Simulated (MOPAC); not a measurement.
# C2H9NOSi (SMILES CN[SiH](C)O): AM1

Aim: the adiabatic ionisation energy of C2H9NOSi at AM1, from 2 runs. 

The results are computed with MOPAC 23.2.5.

6 further runs of the same task are left out: 6 set aside as unsound or not needed.

## Step 1: The system as given

C2H9NOSi has 14 atoms, charge 0, and is taken as a singlet. SMILES: `CN[SiH](C)O`. All atoms were displaced at random from a relaxed shape. The run starts from this shape.

Bond lengths: C1–N2 1.460 Å, N2–Si3 1.704 Å, Si3–C4 1.860 Å, Si3–O5 1.645 Å, C1–H6 1.064 Å, C1–H7 1.102 Å, C1–H8 1.081 Å, N2–H9 1.001 Å, Si3–H10 1.467 Å, C4–H11 1.090 Å, C4–H12 1.088 Å, C4–H13 1.091 Å, O5–H14 0.944 Å. Some angles: C1–N2–Si3 125.5°, N2–Si3–C4 114.0°, N2–Si3–O5 112.0°, C4–Si3–O5 103.2°, C1–N2–H9 114.7°, Si3–N2–H9 119.1°, N2–C1–H6 113.0°, N2–C1–H7 111.4°, N2–C1–H8 109.4°, N2–Si3–H10 102.8°.

## Step 2: A geometry optimisation at AM1

input.mop

```
MULLIK DISP GNORM=0.02 CYCLES=300 EF GRADIENTS AM1 THREADS=1 AUX(PRECISION=6)
AM1 optimise

C     -0.981784     1.609074     0.347206
N      0.372390     1.067822     0.417093
Si     0.870988    -0.432524    -0.217363
C     -0.197853    -1.865523     0.297381
O      0.782471    -0.467305    -1.859968
H     -1.501316     1.551324     1.274464
H     -0.976351     2.665863     0.036072
H     -1.540184     1.083864    -0.414548
H      0.997497     1.577931     1.009486
H      2.249946    -0.550689     0.270545
H     -0.146976    -2.011540     1.376255
H     -1.237439    -1.718083     0.011317
H      0.145781    -2.797951    -0.153282
H      1.187037     0.237346    -2.339740
```

Run with:

```bash
$ mopac input.mop
```

input.out:

```text
MOPAC v23.2.5
AM1 CALCULATION RESULTS
[...]
 *  GNORM      - EXIT WHEN GRADIENT NORM DROPS BELOW 0.020
[...]
           Empirical Formula: C2 H9 N O Si  =    14 atoms
      MOLECULAR POINT GROUP   :   C1
[...]
 CYCLE:     1 TIME:   0.000 TIME LEFT:  2.00D  GRAD.:   188.937 HEAT: -94.05844
[...]
 CYCLE:   299 TIME:   0.000 TIME LEFT:  2.00D  GRAD.:     0.020 HEAT: -106.5592
[...]
     SCF FIELD WAS ACHIEVED
[...]
                              SUM =       -106.55919 KCAL/MOL = FINAL HEAT OF FORMATION
          TOTAL ENERGY            =       -993.66757 EV
          ELECTRONIC ENERGY       =      -3450.18183 EV
          CORE-CORE REPULSION     =       2456.51425 EV
          COSMO AREA              =        132.15 SQUARE ANGSTROMS
          COSMO VOLUME            =        123.58 CUBIC ANGSTROMS
          GRADIENT NORM           =          0.01958          =       0.00523 PER ATOM
          IONIZATION POTENTIAL    =          9.623749 EV
          HOMO LUMO ENERGIES (EV) =         -9.624  1.742
          NO. OF FILLED LEVELS    =         16
          MOLECULAR WEIGHT        =         91.1847         POINT GROUP:  C1
[...]
                             CARTESIAN COORDINATES
   1    C       -0.988667546     1.525377905     0.307341085
   2    N        0.353420007     1.090727201     0.424613549
   3   Si        0.859666444    -0.431778322    -0.122785605
   4    C       -0.223708633    -1.806507060     0.294611509
   5    O        0.891727405    -0.444030606    -1.898133119
   6    H       -1.437175043     1.770612705     1.312026028
   7    H       -1.072569878     2.452283823    -0.328494292
   8    H       -1.613543929     0.720005698    -0.167045549
   9    H        0.951934384     1.761893178     0.830137259
  10    H        2.221529881    -0.666295864     0.354933908
  11    H        0.224568490    -2.485112279     1.057019135
  12    H       -1.208995661    -1.469478435     0.693965397
  13    H       -0.433191268    -2.423466868    -0.613572544
[...]
              NET ATOMIC CHARGES AND DIPOLE CONTRIBUTIONS
  ATOM NO.   TYPE          CHARGE      No. of ELECS.   s-Pop       p-Pop
    1          C          -0.068487        4.0685     1.21661     2.85187
    2          N          -0.698102        5.6981     1.51111     4.18699
    3         Si           1.421123        2.5789     0.76224     1.81664
    4          C          -0.610614        4.6106     1.27419     3.33643
    5          O          -0.639320        6.6393     1.85836     4.78096
    6          H           0.051250        0.9487     0.94875
    7          H           0.054222        0.9458     0.94578
    8          H           0.075058        0.9249     0.92494
    9          H           0.194934        0.8051     0.80507
   10          H          -0.292152        1.2922     1.29215
   11          H           0.093962        0.9060     0.90604
   12          H           0.092906        0.9071     0.90709
[...]
 DIPOLE           X         Y         Z       TOTAL
 POINT-CHG.     0.199     0.678     1.164     1.362
 HYBRID        -0.194     0.699     0.272     0.775
 SUM            0.005     1.378     1.436     1.990
[...]
 * JOB ENDED NORMALLY *
[...]
```

Wall time 0.4 s (1 thread of Intel Xeon 6975P-C (Granite Rapids), shared host).

Steps, from the record of the run:

```
step  energy from the first frame kept (eV)  largest force (eV/Å)
   0                                 0.0000                4.5866
  12                                -0.5212                0.2925
  24                                -0.5329                0.0275
  36                                -0.5351                0.0358
  48                                -0.5381                0.0140
  60                                -0.5388                0.0283
  72                                -0.5393                0.0130
  84                                -0.5395                0.0073
  96                                -0.5396                0.0591
 108                                -0.5398                0.0083
 120                                -0.5397                0.0863
 132                                -0.5399                0.0274
 144                                -0.5407                0.0277
 156                                -0.5414                0.0119
 168                                -0.5415                0.0256
 180                                -0.5416                0.0068
 192                                -0.5417                0.0130
 204                                -0.5418                0.0416
 216                                -0.5420                0.0455
 228                                -0.5420                0.0029
 240                                -0.5420                0.0072
 252                                -0.5419                0.0551
 264                                -0.5420                0.0853
 276                                -0.5417                0.0618
 288                                -0.5421                0.0033
 298                                -0.5421                0.0004
```

After the run. Bond lengths: C1–N2 1.416 Å, N2–Si3 1.695 Å, Si3–C4 1.799 Å, Si3–O5 1.776 Å, C1–H6 1.127 Å, C1–H7 1.127 Å, C1–H8 1.124 Å, N2–H9 0.986 Å, Si3–H10 1.462 Å, C4–H11 1.115 Å, C4–H12 1.115 Å, C4–H13 1.118 Å, O5–H14 0.947 Å. Some angles: C1–N2–Si3 122.1°, N2–Si3–C4 115.6°, N2–Si3–O5 109.5°, C4–Si3–O5 103.7°, C1–N2–H9 113.6°, Si3–N2–H9 124.2°, N2–C1–H6 111.7°, N2–C1–H7 111.7°, N2–C1–H8 110.0°, N2–Si3–H10 108.5°.

## Step 3: The doublet cation: a structure relaxation at AM1

mol.mop

```
AM1 DISP DOUBLET GNORM=0.05 CHARGE=1 CYCLES=300 THREADS=1 AUX(PRECISION=6)
optimise of C2H9NOSi

C -0.988668 1 1.525378 1 0.307341 1
N 0.353420 1 1.090727 1 0.424614 1
Si 0.859666 1 -0.431778 1 -0.122786 1
C -0.223709 1 -1.806507 1 0.294612 1
O 0.891727 1 -0.444031 1 -1.898133 1
H -1.437175 1 1.770613 1 1.312026 1
H -1.072570 1 2.452284 1 -0.328494 1
H -1.613544 1 0.720006 1 -0.167046 1
H 0.951934 1 1.761893 1 0.830137 1
H 2.221530 1 -0.666296 1 0.354934 1
H 0.224568 1 -2.485112 1 1.057019 1
H -1.208996 1 -1.469478 1 0.693965 1
H -0.433191 1 -2.423467 1 -0.613573 1
H 1.353636 1 0.280767 1 -2.296452 1
```

Run with:

```bash
$ mopac mol.mop
```

mol.out, shortened:

```text
MOPAC v23.2.5
AM1 CALCULATION RESULTS
[...]
 *  GNORM      - EXIT WHEN GRADIENT NORM DROPS BELOW 0.050
[...]
           Empirical Formula: C2 H9 N O Si  =    14 atoms
      MOLECULAR POINT GROUP   :   C1
[...]
 CYCLE:     1 TIME:   0.004 TIME LEFT:  2.00D  GRAD.:   133.026 HEAT:  97.66436
[...]
 CYCLE:   188 TIME:   0.000 TIME LEFT:  2.00D  GRAD.:     0.038 HEAT:  85.09453
[...]
     SCF FIELD WAS ACHIEVED
[...]
                              SUM =         85.09453 KCAL/MOL = FINAL HEAT OF FORMATION
          TOTAL ENERGY            =       -985.35668 EV
          ELECTRONIC ENERGY       =      -3436.58286 EV
          CORE-CORE REPULSION     =       2451.22618 EV
          COSMO AREA              =        133.81 SQUARE ANGSTROMS
          COSMO VOLUME            =        124.14 CUBIC ANGSTROMS
          GRADIENT NORM           =          0.03850          =       0.01029 PER ATOM
          IONIZATION POTENTIAL    =         16.085005 EV
          ALPHA SOMO LUMO (EV)    =        -16.085 -4.942
          BETA  SOMO LUMO (EV)    =        -16.176 -7.006
          NO. OF ALPHA ELECTRONS  =         16
          NO. OF BETA  ELECTRONS  =         15
          MOLECULAR WEIGHT        =         91.1847         POINT GROUP:  C1
[...]
                             CARTESIAN COORDINATES
[...]
              NET ATOMIC CHARGES AND DIPOLE CONTRIBUTIONS
  ATOM NO.   TYPE          CHARGE      No. of ELECS.   s-Pop       p-Pop
    1          C          -0.223862        4.2239     1.24622     2.97764
    2          N          -0.224395        5.2244     1.58124     3.64316
    3         Si           1.407399        2.5926     0.80066     1.79194
    4          C          -0.655793        4.6558     1.27266     3.38314
    5          O          -0.606678        6.6067     1.84889     4.75779
    6          H           0.190225        0.8098     0.80978
    7          H           0.188620        0.8114     0.81138
    8          H           0.177263        0.8227     0.82274
    9          H           0.248454        0.7515     0.75155
   10          H          -0.204011        1.2040     1.20401
   11          H           0.132460        0.8675     0.86754
   12          H           0.142244        0.8578     0.85776
[...]
                    (S**2)  =    0.761164
[...]
 * JOB ENDED NORMALLY *
[...]
```

Wall time 0.32 s (1 thread of Intel Xeon 6975P-C (Granite Rapids), shared host).

Step by step:

```
step  energy from the first frame kept (eV)  largest force (eV/Å)
   0                                 0.0000                4.2600
   8                                -0.3764                0.4020
  16                                -0.4287                0.1643
  24                                -0.4512                0.0812
  32                                -0.4552                0.0792
  40                                -0.4705                0.4926
  48                                -0.4952                0.3430
  56                                -0.5214                0.0743
  64                                -0.5318                0.0603
  72                                -0.5368                0.0344
  80                                -0.5380                0.0184
  88                                -0.5387                0.0131
  96                                -0.5394                0.0403
 104                                -0.5419                0.0983
 112                                -0.5430                0.0635
 120                                -0.5433                0.0263
 128                                -0.5435                0.0100
 136                                -0.5441                0.0055
 144                                -0.5442                0.0026
 152                                -0.5446                0.0071
 160                                -0.5447                0.0599
 168                                -0.5450                0.0030
 176                                -0.5451                0.0039
 184                                -0.5451                0.0029
 187                                -0.5451                0.0011
```

After the run. Bond lengths: C1–N2 1.397 Å, N2–Si3 1.833 Å, Si3–C4 1.765 Å, Si3–O5 1.743 Å, C1–H6 1.138 Å, C1–H7 1.138 Å, C1–H8 1.130 Å, N2–H9 1.002 Å, Si3–H10 1.454 Å, C4–H11 1.118 Å, C4–H12 1.120 Å, C4–H13 1.124 Å, O5–H14 0.953 Å. Some angles: C1–N2–Si3 122.2°, N2–Si3–C4 105.8°, N2–Si3–O5 101.0°, C4–Si3–O5 113.8°, C1–N2–H9 115.5°, Si3–N2–H9 122.2°, N2–C1–H6 110.7°, N2–C1–H7 110.8°, N2–C1–H8 111.3°, N2–Si3–H10 103.4°.

## Step 4: Outcome

Level: AM1.

| quantity | value |
| --- | --- |
| run 1, AM1: total energy at the end | -36.51661 Eh |
| run 1, AM1: dipole moment | 1.99 D |
| run 1, AM1: HOMO energy | -9.62 eV |
| run 1, AM1: LUMO energy | 1.74 eV |
| run 1, AM1: HOMO–LUMO gap | 11.37 eV |
| run 1, AM1: heat of formation | -106.6 kcal/mol |
| doublet cation: total energy at the end | -36.21119 Eh |
| doublet cation: HOMO energy (over α and β) | -16.09 eV |
| doublet cation: LUMO energy (over α and β) | -7.01 eV |
| doublet cation: heat of formation | 85.1 kcal/mol |
| doublet cation: ⟨S²⟩ | 0.761 |
| adiabatic ionisation energy (to the doublet cation, no zero-point term) | 8.311 eV |

What this shows: The adiabatic ionisation energy (to the doublet cation, no zero-point term) is 8.31 eV (192 kcal/mol). The optimisation (run 1, AM1) took 298 steps and changed the energy by -0.542 eV. The optimisation (doublet cation) took 187 steps and changed the energy by -0.545 eV.
